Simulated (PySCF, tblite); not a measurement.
# C5H10BP: geometry, infrared bands and NMR shifts

Wanted: the infrared bands and NMR shifts of C5H10BP (`[BH3-][P+]1(CC#C)CC1`), by calculation.

Programs: tblite 0.8.0 and PySCF 2.14.0, with density-fitted response routines of our own. Each step states its level of theory. These are calculated values for one molecule in the gas phase, unless marked as measured. Atoms are numbered from 0 throughout.

## Step 1: Starting geometry

17 atoms, charge 0, multiplicity 1; geometry from: force field or distance geometry start.

Bonds of the start (Å): B0–P1 1.88, P1–C2 1.82, C2–C3 1.47, C3–C4 1.20, P1–C5 1.85, C5–C6 1.45, C6–P1 1.85, B0–H7 1.20, B0–H8 1.19, B0–H9 1.20, C2–H10 1.11, C2–H11 1.10, C4–H12 1.06, C5–H13 1.12, C5–H14 1.11, C6–H15 1.12, C6–H16 1.11.

## Step 2: Geometry optimisation with GFN2-xTB

The job: settings as JSON, then the geometry in Å.

```
{"job": {"kind": "relax", "xc": "GFN2-xTB", "basis": "xTB"}, "charge": 0, "multiplicity": 1}
B     -1.686100     0.894100    -0.238100
P     -0.221500    -0.221300     0.134100
C      1.467900     0.353600    -0.236700
C      1.699300     1.644500     0.419200
C      1.897500     2.689900     0.984600
C     -0.483400    -1.812100    -0.769800
C     -0.458700    -1.973600     0.667000
H     -1.561600     1.933400     0.348300
H     -1.737000     1.101400    -1.407800
H     -2.704200     0.362500     0.118300
H      1.559300     0.485200    -1.338700
H      2.196400    -0.391200     0.116300
H      2.067300     3.618700     1.469600
H      0.434500    -2.186200    -1.286900
H     -1.488500    -1.900000    -1.223400
H     -1.453400    -2.153000     1.150500
H      0.465200    -2.433800     1.083700
```

Command:

```bash
$ OMP_NUM_THREADS=1 python probes_run.py task.json out
```

One launch serves the whole session: the jobs run in the order shown.

**Question.** This job is followed by: GFN2-xTB harmonic vibrations, gas phase; GIAO PBE0/pcSseg-1 NMR shielding, non-relativistic, gas phase. Predict these results of the whole session: strongest single infrared mode (GFN2-xTB); zero-point energy (GFN2-xTB); 13C shifts against TMS (PBE0/pcSseg-1, means over atoms taken as alike); 1H shifts against TMS (PBE0/pcSseg-1, means over atoms taken as alike); 11B shifts against BF3·OEt2 (PBE0/pcSseg-1); 31P shifts against H3PO4 (PBE0/pcSseg-1).

The runs gave:

| quantity | value |
| --- | --- |
| strongest single infrared mode (GFN2-xTB) | 1070 cm⁻¹, 209 km/mol |
| zero-point energy (GFN2-xTB) | 81.0 kcal/mol |
| 13C shifts against TMS (PBE0/pcSseg-1, means over atoms taken as alike) | 81.0, 80.3, 22.1, 11.7 ppm |
| 1H shifts against TMS (PBE0/pcSseg-1, means over atoms taken as alike) | 2.28, 1.70, 1.23, 1.22, 1.12 ppm |
| 11B shifts against BF3·OEt2 (PBE0/pcSseg-1) | -48.7 ppm |
| 31P shifts against H3PO4 (PBE0/pcSseg-1) | -164.4 ppm |

Over 155 steps the energy fell by 0.611 eV; of the close pairs, C5–C6 changed most, 1.446 to 1.524 Å. No mode is imaginary among the 45: a minimum at this level. The strongest single mode, at 1070 cm⁻¹, moves mainly H9, H7 and H8. GFN2-xTB is a fitted tight-binding method: band positions and strengths are rough. Its intensities can rank the bands wrongly. At PBE0/pcSseg-1: Shielding is most anisotropic at P1 (span 536 ppm, paramagnetic term -485 ppm).

Wall time with 17 atoms in the input: PBE0/pcSseg-1 NMR shielding in PySCF, 25 s, on one thread of Arm Neoverse V1. The hosts were shared, so the times are rough.
